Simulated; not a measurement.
This script drives the program through its Python package.

`run_bde.py`:
```python
"""X-H bond energies of C3H7BS without relaxation."""

import dft as az

params = {
    "basis_set": "def2-SVP",
    "xc": "pbe0",
}


def total_energy(molecule, charge=0, unpaired=0):
    calc = (
        molecule.calculation()
        .basis(gaussian=params["basis_set"])
        .functional(params["xc"])
    )
    if charge:
        calc = calc.charge(charge)
    if unpaired:
        calc = calc.spin("collinear", total=unpaired)
    report = calc.run(threads=1).report
    if report["published_state_doubts"]:
        print("  doubts:", report["published_state_doubts"])
    return report["free_energy_ev"]

def without(molecule, index):
    rest = az.Crystal.molecule()
    for i, site in enumerate(molecule.cartesian_sites):
        if i != index:
            rest = rest.atom(site.symbol, site.position_ang)
    return rest

geometry = (
    az.Crystal.molecule()
    .atom("C", [-1.6483, 1.0193, 0.478])
    .atom("C", [-1.5792, -0.2784, 0.1691])
    .atom("B", [-0.2764, -1.134, 0.3732])
    .atom("S", [1.3125, -0.3962, 1.0869])
    .atom("C", [1.9682, 0.0996, -0.5366])
    .atom("H", [-0.799, 1.5549, 0.8903])
    .atom("H", [-2.5731, 1.5632, 0.3158])
    .atom("H", [-2.454, -0.7714, -0.2426])
    .atom("H", [-0.2876, -2.2753, 0.0694])
    .atom("H", [2.9559, 0.5837, -0.3935])
    .atom("H", [2.0982, -0.7908, -1.1871])
    .atom("H", [1.2828, 0.8254, -1.0228])
)

whole = total_energy(geometry, 0)
hydrogen = total_energy(az.Crystal.molecule().atom("H", (0, 0, 0)), 0, 1)
print(f"E(molecule) = {whole:.5f} eV, E(H) = {hydrogen:.5f} eV")
for index in [6, 7, 8]:
    radical = total_energy(without(geometry, index), 0, 1)
    print(f"H{index}: homolysis {23.060548 * (radical + hydrogen - whole):.1f} kcal/mol")
    anion = total_energy(without(geometry, index), -1)
    print(f"H{index}: loss of a proton {23.060548 * (anion - whole):.1f} kcal/mol")
```

It is started by `python run_bde.py`. How long does it take on 1 thread of Arm Neoverse V1 (shared host), and how much memory does it need?

It took about 51 s, with a peak of 0.36 GiB, for 8 runs of the engine.

Running `python run_bde.py` prints:
```text
E(molecule) = -14721.08971 eV, E(H) = -13.61361 eV
H6: homolysis 114.2 kcal/mol
H6: loss of a proton 415.1 kcal/mol
H7: homolysis 112.2 kcal/mol
H7: loss of a proton 417.9 kcal/mol
H8: homolysis 102.8 kcal/mol
H8: loss of a proton 430.7 kcal/mol
```

Total energies depend on the basis set; only differences at equal settings carry meaning. The geometry is a force-field or estimated start, not a minimum of this method, and the basis set is short of its limit. All parts are taken at fixed geometry, without zero-point energy. Anions want diffuse functions, which this basis lacks.
